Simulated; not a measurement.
# LiC2: which structure is lowest, part 3 of 4

Aim: relax 2 candidate structures of LiC2 by the same steps and rank them by energy.

DFT PBE, scalar-relativistic, plane waves, PAW.

**7. Rough relaxation on the coarse mesh (candidate B)**

Contents of input.yaml:

```yaml
crystal:
  lattice:
    - [-2.1326961384, 2.1326961384, 3.4304141946]
    - [2.1326961384, -2.1326961384, 3.4304141946]
    - [2.1326961384, 2.1326961384, -3.4304141946]
  atoms:
    - { symbol: Li, position: [0.0, 0.0, 0.0] }
    - { symbol: Li, position: [0.75, 0.25, 0.5] }
    - { symbol: C, position: [0.375, 0.3522, 0.4772] }
    - { symbol: C, position: [0.6478, 0.125, 0.0228] }
    - { symbol: C, position: [0.875, 0.8978, 0.5228] }
    - { symbol: C, position: [0.1022, 0.625, 0.9772] }
basis:
  ecutwfc: 420
kpoints:
  mp_grid: { grid: [6, 6, 6] }
hamiltonian:
  xc: pbe
scf:
  occupations: { method: gaussian, width: 0.1 }
  lower_state_search: "off"
output:
  forces: true
  stress: true
  eigenvalues: true
relax:
  adjacent_minimum: "off"
  f_tol: 0.04
  max_steps: 70
  cell: { stress_tol: 0.4 }
```

Run with:

```sh
$ dft run input.yaml --threads 1 --pin off --max-ram 2560MiB --backend cpu --events-out ev --progress --plain --runs-dir out
```

The program printed:

```text
Warning: RAYON_NUM_THREADS=1 ignored (pool sized by the plan → 1); use --threads N
Engine: dft, aarch64-unknown-linux-gnu
Pseudopotentials: kind: paw
Pseudopotential: Li, paw, valence charge 3, recommended cutoff 420 eV (normal), Li.paw
Pseudopotential: C, paw, valence charge 4, recommended cutoff 420 eV (normal), C.paw
Functional definition: PBE
  parameter kappa = 0.804
  parameter beta = 0.06672455060314922
  exchange = pbe_x(kappa = kappa, mu = beta*pi^2/3)
  correlation = pbe_c(beta = beta)
Crystal: 6 atoms, lattice volume = 62.411 Å³
Basis set: ecut = 420 eV, 1235 PW (Γ), exchange–correlation on 64×64×64 points (8 copies of the dense FFT grid, shifted against one another)
Bands: 17, of which v1, the nominal top of the filled ones, is band 11 counted from 1 (10 counted from 0)
Symmetry: 8 space group operations
Space group: I-42d (ITA 122), of the structure as read, at distance tolerance 4.0e-5 Å
k-points: 30 of 216 (time reversal used)
Non-local potential: Li, projectors of the file, l = 0: 3, l = 1: 2, l = 2: 1
Non-local potential: C, projectors of the file, l = 0: 2, l = 1: 2, l = 2: 1
PAW form: soft (Blöchl's): semilocal exchange-correlation on the pseudo side does not see the compensation charge
PAW one-centre angular grid: Li, 110 points (default); XC on 64 Gauss nodes
PAW one-centre angular grid: C, 110 points (default); XC on 64 Gauss nodes
Initial density: superposition of atomic densities (neutral atoms: chi_scale 0, normalization atom), corrected by the library's trained network
Initial wavefunctions: pseudopotential atomic-orbital guess
Functional: x = pbe(κ = 0.804, μ = 0.2195149727645171), c = pbe(β = 0.06672455060314922)
SCF iter   1: F=—  HF=-1388.294709 eV  |F-HF|=—  |Δ(HF+E_count)|=         —  Δρ=8.92e-3  dr2=4.10e-2  ethr=1.77e-3  ⟨swp⟩=5.9  Hψ=2588  notcnv=0
preconditioner: auto → Kerker (q_TF=auto, 2.293 Å⁻¹)  [metal: Δε(μ)=0.006 eV  Ē_g=6.263 eV  σ=0.100 eV  W_gap=0.03  n_scr=14 (ndim 8)  ℏωp=19.9 eV  f_vac=0.000  D(μ)=5.79/eV (n_scr^D=60)]
SCF iter   2: F=—  HF=-1388.290876 eV  |F-HF|=—  |Δ(HF+E_count)|=   3.83e-3  Δρ=4.70e-3  dr2=1.51e-2  ethr=1.87e-4  ⟨swp⟩=1.0  Hψ=750  notcnv=0
SCF iter   3: F=—  HF=-1388.289516 eV  |F-HF|=—  |Δ(HF+E_count)|=   1.36e-3  Δρ=1.14e-3  dr2=6.64e-4  ethr=6.87e-5  ⟨swp⟩=2.1  Hψ=750  notcnv=0
SCF iter   4: F=—  HF=-1388.289671 eV  |F-HF|=—  |Δ(HF+E_count)|=   1.54e-4  Δρ=1.60e-4  dr2=1.40e-5  ethr=3.02e-6  ⟨swp⟩=2.0  Hψ=752  notcnv=0
SCF iter   5: F=—  HF=-1388.289674 eV  |F-HF|=—  |Δ(HF+E_count)|=   3.09e-6  Δρ=4.74e-5  dr2=1.07e-6  ethr=6.37e-8  ⟨swp⟩=2.0  Hψ=818  notcnv=0
SCF iter   6: F=-1388.289675 eV  HF=-1388.289675 eV  |F-HF|=4.11e-8  |Δ(HF+E_count)|=   9.05e-7  Δρ=1.03e-5  dr2=4.96e-8  ethr=4.55e-10  ⟨swp⟩=6.5  Hψ=2240  notcnv=0
SCF 1 converged in 6 iterations: F = -1388.289675 eV  dr2 = 4.96e-8
relax step   1: F+E_penalty+E_count = -1388.28967460 eV  Δ(F+E_penalty+E_count) = +0.000e0 eV  max|allowed force component| = 3.811e0 eV/Å  Δτ_max = 0.0000 Å  P = +18.333 GPa  Ω = 62.411 Å³  (6 SCF iters, dr2 threshold 1.00e-7 eV, accepted)
Crystal: 6 atoms, lattice volume = 57.842 Å³
Basis set: ecut = 420 eV, 1135 PW (Γ), exchange–correlation on 64×64×64 points (8 copies of the dense FFT grid, shifted against one another)
Initial density: handed on by an earlier stage of this run
Initial wavefunctions: those handed on with the density
iter 1 solved again at ethr=3.89e-4 eV; its pass at ethr=3.10e-3 eV (dr2=8.56e-2 eV) is discarded
SCF iter   1: F=—  HF=-1391.303698 eV  |F-HF|=—  |Δ(HF+E_count)|=         —  Δρ=1.74e-2  dr2=8.56e-2  ethr=3.89e-4  ⟨swp⟩=1.0  Hψ=3423  notcnv=0
preconditioner: auto → Kerker (q_TF=auto, 2.322 Å⁻¹)  [metal: Δε(μ)=0.031 eV  Ē_g=6.593 eV  σ=0.100 eV  W_gap=0.17  n_scr=14 (ndim 8)  ℏωp=20.7 eV  f_vac=0.000  D(μ)=4.59/eV (n_scr^D=58)]
SCF iter   2: F=—  HF=-1391.293294 eV  |F-HF|=—  |Δ(HF+E_count)|=   1.04e-2  Δρ=9.19e-3  dr2=2.59e-2  ethr=3.89e-4  ⟨swp⟩=1.2  Hψ=516  notcnv=0
SCF iter   3: F=—  HF=-1391.290424 eV  |F-HF|=—  |Δ(HF+E_count)|=   2.87e-3  Δρ=1.07e-3  dr2=8.85e-4  ethr=1.18e-4  ⟨swp⟩=2.2  Hψ=791  notcnv=0
SCF iter   4: F=—  HF=-1391.290329 eV  |F-HF|=—  |Δ(HF+E_count)|=   9.47e-5  Δρ=2.48e-4  dr2=3.72e-5  ethr=4.02e-6  ⟨swp⟩=2.0  Hψ=785  notcnv=0
SCF iter   5: F=—  HF=-1391.290327 eV  |F-HF|=—  |Δ(HF+E_count)|=   2.22e-6  Δρ=5.32e-5  dr2=1.32e-6  ethr=1.69e-7  ⟨swp⟩=2.0  Hψ=785  notcnv=0
SCF iter   6: F=-1391.290327 eV  HF=-1391.290327 eV  |F-HF|=1.51e-8  |Δ(HF+E_count)|=   2.59e-7  Δρ=9.86e-6  dr2=4.56e-8  ethr=2.73e-9  ⟨swp⟩=5.1  Hψ=2156  notcnv=0
SCF 2 converged in 6 iterations: F = -1391.290327 eV  dr2 = 4.56e-8
relax step   2: F+E_penalty+E_count = -1391.29032732 eV  Δ(F+E_penalty+E_count) = -3.001e0 eV  max|allowed force component| = 4.055e0 eV/Å  Δτ_max = 0.1969 Å  P = +9.446 GPa  Ω = 57.842 Å³  energy of the carried Pulay correction = +8.656e-3 eV  (6 SCF iters, dr2 threshold 6.00e-7 eV, accepted)
Crystal: 6 atoms, lattice volume = 57.108 Å³
Basis set: ecut = 420 eV, 1119 PW (Γ), exchange–correlation on 64×64×64 points (8 copies of the dense FFT grid, shifted against one another)
iter 1 solved again at ethr=8.01e-4 eV; its pass at ethr=3.10e-3 eV (dr2=1.76e-1 eV) is discarded
SCF iter   1: F=—  HF=-1394.380699 eV  |F-HF|=—  |Δ(HF+E_count)|=         —  Δρ=2.05e-2  dr2=1.73e-1  ethr=8.01e-4  ⟨swp⟩=1.0  Hψ=3518  notcnv=0
preconditioner: auto → Kerker (q_TF=auto, 2.327 Å⁻¹)  [metal: Δε(μ)=0.021 eV  Ē_g=6.963 eV  σ=0.100 eV  W_gap=0.12  n_scr=14 (ndim 8)  ℏωp=20.8 eV  f_vac=0.000  D(μ)=3.52/eV (n_scr^D=34)]
SCF iter   2: F=—  HF=-1394.345959 eV  |F-HF|=—  |Δ(HF+E_count)|=   3.47e-2  Δρ=1.11e-2  dr2=5.97e-2  ethr=7.87e-4  ⟨swp⟩=2.0  Hψ=672  notcnv=0
SCF iter   3: F=—  HF=-1394.330206 eV  |F-HF|=—  |Δ(HF+E_count)|=   1.58e-2  Δρ=1.67e-3  dr2=2.21e-3  ethr=2.72e-4  ⟨swp⟩=2.0  Hψ=840  notcnv=0
SCF iter   4: F=—  HF=-1394.329776 eV  |F-HF|=—  |Δ(HF+E_count)|=   4.30e-4  Δρ=3.58e-4  dr2=6.98e-5  ethr=1.01e-5  ⟨swp⟩=2.0  Hψ=845  notcnv=0
SCF iter   5: F=—  HF=-1394.329781 eV  |F-HF|=—  |Δ(HF+E_count)|=   5.24e-6  Δρ=8.78e-5  dr2=3.09e-6  ethr=3.17e-7  ⟨swp⟩=2.0  Hψ=845  notcnv=0
SCF iter   6: F=-1394.329783 eV  HF=-1394.329783 eV  |F-HF|=5.98e-8  |Δ(HF+E_count)|=   1.56e-6  Δρ=1.44e-5  dr2=7.22e-8  ethr=2.73e-9  ⟨swp⟩=5.1  Hψ=2297  notcnv=0
SCF 3 converged in 6 iterations: F = -1394.329783 eV  dr2 = 7.22e-8
relax step   3: F+E_penalty+E_count = -1394.32978265 eV  Δ(F+E_penalty+E_count) = -3.039e0 eV  max|allowed force component| = 3.571e0 eV/Å  Δτ_max = 0.1949 Å  P = -2.830 GPa  Ω = 57.108 Å³  energy of the carried Pulay correction = +1.011e-2 eV  (6 SCF iters, dr2 threshold 6.00e-7 eV, accepted)
[... from here on, the SCF cycles and remarks between the steps are left out ...]
relax step   4: F+E_penalty+E_count = -1397.16265128 eV  Δ(F+E_penalty+E_count) = -2.833e0 eV  max|allowed force component| = 3.248e0 eV/Å  Δτ_max = 0.1948 Å  P = -9.721 GPa  Ω = 54.731 Å³  energy of the carried Pulay correction = +1.494e-2 eV  (6 SCF iters, dr2 threshold 6.00e-7 eV, accepted)
relax step   5: F+E_penalty+E_count = -1399.53011126 eV  Δ(F+E_penalty+E_count) = -2.367e0 eV  max|allowed force component| = 2.294e0 eV/Å  Δτ_max = 0.1952 Å  P = -13.975 GPa  Ω = 51.485 Å³  energy of the carried Pulay correction = +2.186e-2 eV  (6 SCF iters, dr2 threshold 6.00e-7 eV, accepted)
relax step   6: F+E_penalty+E_count = -1401.43659560 eV  Δ(F+E_penalty+E_count) = -1.906e0 eV  max|allowed force component| = 1.484e0 eV/Å  Δτ_max = 0.1940 Å  P = -12.676 GPa  Ω = 46.229 Å³  energy of the carried Pulay correction = +3.395e-2 eV  (6 SCF iters, dr2 threshold 6.00e-7 eV, accepted)
relax step   7: F+E_penalty+E_count = -1402.27113567 eV  Δ(F+E_penalty+E_count) = -8.345e-1 eV  max|allowed force component| = 4.032e-1 eV/Å  Δτ_max = 0.1432 Å  P = -5.387 GPa  Ω = 41.560 Å³  energy of the carried Pulay correction = +4.571e-2 eV  (6 SCF iters, dr2 threshold 6.00e-7 eV, accepted)
relax step   8: F+E_penalty+E_count = -1402.35356439 eV  Δ(F+E_penalty+E_count) = -8.243e-2 eV  max|allowed force component| = 9.950e-3 eV/Å  Δτ_max = 0.0456 Å  P = -1.452 GPa  Ω = 39.733 Å³  energy of the carried Pulay correction = +5.061e-2 eV  (6 SCF iters, dr2 threshold 6.00e-7 eV, accepted)
relax step   9: F+E_penalty+E_count = -1402.35728855 eV  Δ(F+E_penalty+E_count) = -3.724e-3 eV  max|allowed force component| = 7.948e-4 eV/Å  Δτ_max = 0.0010 Å  P = +0.440 GPa  Ω = 39.197 Å³  energy of the carried Pulay correction = +5.208e-2 eV  (6 SCF iters, dr2 threshold 6.00e-7 eV, accepted)
relax step  10: F+E_penalty+E_count = -1402.35714074 eV  Δ(F+E_penalty+E_count) = +1.478e-4 eV  max|allowed force component| = 5.487e-5 eV/Å  Δτ_max = 0.0001 Å  P = +0.018 GPa  Ω = 39.310 Å³  energy of the carried Pulay correction = +5.177e-2 eV  (6 SCF iters, dr2 threshold 5.36e-7 eV, accepted)
Basis set: ecut = 420 eV, 749 PW (Γ), exchange–correlation on 54×54×54 points (8 copies of the dense FFT grid, shifted against one another)
Initial wavefunctions: pseudopotential atomic-orbital guess (no wavefunctions were taken with the density)
iter 1 solved again at ethr=2.08e-7 eV; its pass at ethr=3.10e-3 eV (dr2=4.57e-5 eV) is discarded
SCF iter   1: F=—  HF=-1402.348081 eV  |F-HF|=—  |Δ(HF+E_count)|=         —  Δρ=5.20e-4  dr2=1.29e-5  ethr=2.08e-7  ⟨swp⟩=2.1  Hψ=3273  notcnv=0
preconditioner: auto → Kerker (q_TF=auto, 2.477 Å⁻¹)  [metal: Δε(μ)=0.041 eV  Ē_g=12.236 eV  σ=0.100 eV  W_gap=0.23  n_scr=14 (ndim 8)  ℏωp=25.1 eV  f_vac=0.000  D(μ)=1.58/eV (n_scr^D=14)]
SCF iter   2: F=—  HF=-1402.348147 eV  |F-HF|=—  |Δ(HF+E_count)|=   6.59e-5  Δρ=2.79e-4  dr2=3.60e-6  ethr=5.88e-8  ⟨swp⟩=2.0  Hψ=780  notcnv=0
SCF iter   3: F=—  HF=-1402.348168 eV  |F-HF|=—  |Δ(HF+E_count)|=   2.14e-5  Δρ=1.22e-5  dr2=2.07e-8  ethr=1.64e-8  ⟨swp⟩=2.0  Hψ=780  notcnv=0
iter 4 did not close the SCF: its close was put off for the readings that it lacked (scf_convergence_deferred on its scf_iter line)
SCF iter   4: F=-1402.348168 eV  HF=-1402.348168 eV  |F-HF|=3.00e-10  |Δ(HF+E_count)|=   1.69e-8  Δρ=9.24e-7  dr2=5.42e-10  ethr=9.43e-11  ⟨swp⟩=2.1  Hψ=780  notcnv=0
iter 5 did not close the SCF: its close was put off for the readings that it lacked (scf_convergence_deferred on its scf_iter line)
SCF iter   5: F=-1402.348168 eV  HF=-1402.348168 eV  |F-HF|=1.59e-11  |Δ(HF+E_count)|=  1.56e-10  Δρ=3.22e-7  dr2=4.86e-11  ethr=2.47e-12  ⟨swp⟩=2.2  Hψ=706  notcnv=0
SCF iter   6: F=-1402.348168 eV  HF=-1402.348168 eV  |F-HF|=4.55e-13  |Δ(HF+E_count)|=  8.19e-12  Δρ=5.41e-8  dr2=1.15e-12  ethr=1.00e-12  ⟨swp⟩=2.0  Hψ=1413  notcnv=0
SCF 11 converged in 6 iterations: F = -1402.348168 eV  dr2 = 1.15e-12
relax step  11: F+E_penalty+E_count = -1402.34816798 eV  Δ(F+E_penalty+E_count) = +8.973e-3 eV  max|allowed force component| = 5.489e-5 eV/Å  Δτ_max = 0.0000 Å  P = -0.376 GPa  Ω = 39.310 Å³  stress off target by 3.79e-1 GPa  SCF on the basis re-selected at this cell (its energy is not comparable with the rows above)  (6 SCF iters)
basis re-selected at this cell: Δ(F+E_penalty+E_count) = +8.973e-3 eV, ΔP = -0.394 GPa vs the last step (what re-selecting the basis moved, of the pressure what is left beyond the Pulay correction that the steps carried, after the strain that the cell walked since its last selection, with what the two solves' SCF thresholds leave and, on support functions, any second-order correction that the steps lacked; it is no measure of the basis error at this ecutwfc). The dense FFT grid was sized anew with the basis: this SCF ran on 27×27×27 points, the steps before it on 32×32×32, so part of this shift can come from that change (see relax.cell in the input reference). This SCF's stress stands 3.79e-1 GPa from its target on what of the cell is left free (relax.cell.stress_tol is 4.00e-1 GPa) and its largest allowed force component is 5.49e-5 eV/Å (relax.f_tol is 4.00e-2 eV/Å): within both
SCF converged after 6 iterations
Free energy (F): -1402.348168 eV
Harris-Foulkes:  -1402.348168 eV  (|F-HF|=4.55e-13)
Internal energy: -1402.340260 eV  (E = F + TS)
E sigma→0 (E₀):  -1402.344214 eV
Entropy (-TS):   -0.007908 eV (-1.318 meV/atom)
Fermi energy:    11.002488 eV
--- Per-component energies (eV) ---
  E_band       = -91.007063
  E_kinetic    = 385.108256
  E_local      = -390.882135  (includes V_loc(G=0)·N_el)
  E_nonlocal   = 42.523426
  E_hartree    = 91.932079
  E_xc         = -213.187833
  E_vxc        = -265.496047  (∫ρ·V_xc dr)
  E_paw        = -434.315375  (= ΣΔE_a)
  E_vpaw       = -46.124788  (= ΣTr[D̂ρ^β])
  E_aug_tail   = 0.000071  (compensation charges beyond the density's cutoff)
  E_ewald      = -883.518749
  E_smearing   = -0.007908  (= −TS)
  E_closure    = -0.000000  (closes the sum)
  Σ components = -1402.348168   (vs F -1402.348168, Δ=0.00e0)
--- Forces (eV/Å), atoms counted from 1 ---
  atom   1  Li     0.00000000     0.00000000     0.00000000
  atom   2  Li     0.00000000    -0.00000000     0.00000000
  atom   3  C     -0.00005489     0.00000000     0.00000000
  atom   4  C     -0.00000000     0.00005489     0.00000000
  atom   5  C      0.00005489     0.00000000     0.00000000
  atom   6  C     -0.00000000    -0.00005489     0.00000000
  max |Σ_I F_I| component: 1.39e-17 eV/Å
--- Stress (GPa, compression-positive) ---
       -0.378504       0.000000       0.000000
        0.000000      -0.378504       0.000000
        0.000000       0.000000      -0.371590
  P = ⅓ Tr σ = -0.3762 GPa (-3.762 kbar)
--- Band table (eV; the first three rows and the last of 30) ---
  k-point 0: bands = ["-35.7745", "-35.5693", "-7.9865", "0.0500", "3.9283", "3.9283", "3.9284", "4.3858", "4.3858", "4.3862", "7.4025", "7.4030", "15.9562", "15.9562", "15.9569", "16.1578", "18.0493"]
  k-point 1: bands = ["-35.7598", "-35.5823", "-7.6646", "-1.0295", "2.1704", "2.1704", "3.8628", "4.7478", "6.6486", "6.6489", "7.3928", "7.8648", "16.5392", "16.7227", "16.7233", "16.7877", "17.4588"]
  k-point 2: bands = ["-35.7207", "-35.6183", "-6.6939", "-3.0685", "0.9206", "0.9206", "3.6952", "4.0393", "9.2257", "9.3024", "9.3028", "9.6724", "14.1115", "15.4080", "15.4086", "15.8141", "18.9477"]
  k-point 29: bands = ["-35.6687", "-35.6687", "-5.1034", "-5.1034", "0.4926", "0.4926", "3.6314", "3.6314", "11.1917", "11.1917", "11.3881", "11.3881", "12.8869", "12.8869", "13.5864", "13.5864", "19.7344"]
--- Relaxed structure (10 steps of the walk, 10 accepted, 1 SCFs on fresh bases) ---
  F+E_penalty+E_count = -1402.34816798 eV   max|allowed force component| = 5.489e-5 eV/Å   (the final SCF, on the basis selected at the relaxed cell)
  cell:  # Å, volume = 39.3101 Å³
    - [-1.9083024834490905, 1.9083024834490907, 2.698667028929903]
    - [1.9083024834490905, -1.9083024834490907, 2.698667028929903]
    - [1.9083024834490905, 1.9083024834490907, -2.698667028929903]
  atoms:
    - { symbol: Li, position: [3.98272956528015e-34, 8.58958736104575e-35, 9.520243440993124e-34] }
    - { symbol: Li, position: [0.7500000000000001, 0.25, 0.5000000000000001] }
    - { symbol: C, position: [0.37500000000000006, 0.6250013238987968, 0.7500013238987968] }
    - { symbol: C, position: [0.3749986761012033, 0.12499999999999994, -0.25000132389879687] }
    - { symbol: C, position: [0.8750000000000002, 0.6249986761012034, 0.24999867610120335] }
    - { symbol: C, position: [0.3750013238987968, 0.6250000000000001, 1.2500013238987968] }
```

Wall time 47 s (1 thread of Arm Neoverse V1, shared host); peak memory 0.35 GiB.

Relaxation path:

| step | E - E(step 1) (eV/cell) | largest force component (eV/Å) | pressure (GPa) | volume (Å³) |
| --- | --- | --- | --- | --- |
| 1 | 0.0000 | 3.8112 | 18.33 | 62.41 |
| 2 | -3.0007 | 4.0552 | 9.45 | 57.84 |
| 3 | -6.0401 | 3.5710 | -2.83 | 57.11 |
| 4 | -8.8730 | 3.2482 | -9.72 | 54.73 |
| 5 | -11.2404 | 2.2944 | -13.98 | 51.49 |
| 6 | -13.1469 | 1.4836 | -12.68 | 46.23 |
| 7 | -13.9815 | 0.4032 | -5.39 | 41.56 |
| 8 | -14.0639 | 0.0100 | -1.45 | 39.73 |
| 9 | -14.0676 | 0.0008 | 0.44 | 39.20 |
| 10 | -14.0675 | 0.0001 | 0.02 | 39.31 |
| 11 | -14.0585 | 0.0001 | -0.38 | 39.31 |

Step 1 is the start. Step 11 repeats the geometry before it on a plane-wave basis chosen anew for that cell, so its energy need not be comparable with the rows above.

Lengths and angles in the start's conventional setting:

|  | before | after | change |
| --- | --- | --- | --- |
| a (Å) | 4.265 | 3.817 | -10.5 % |
| b (Å) | 4.265 | 3.817 | -10.5 % |
| c (Å) | 6.861 | 5.397 | -21.3 % |
| volume (Å³/atom) | 10.40 | 6.55 | -37.0 % |
| shortest distance (Å) | 1.677 | 1.908 | +13.8 % |
| space group (0.01 Å) | I-42d | Fd-3m | changed |

(Part 3 of 4 ends here.)
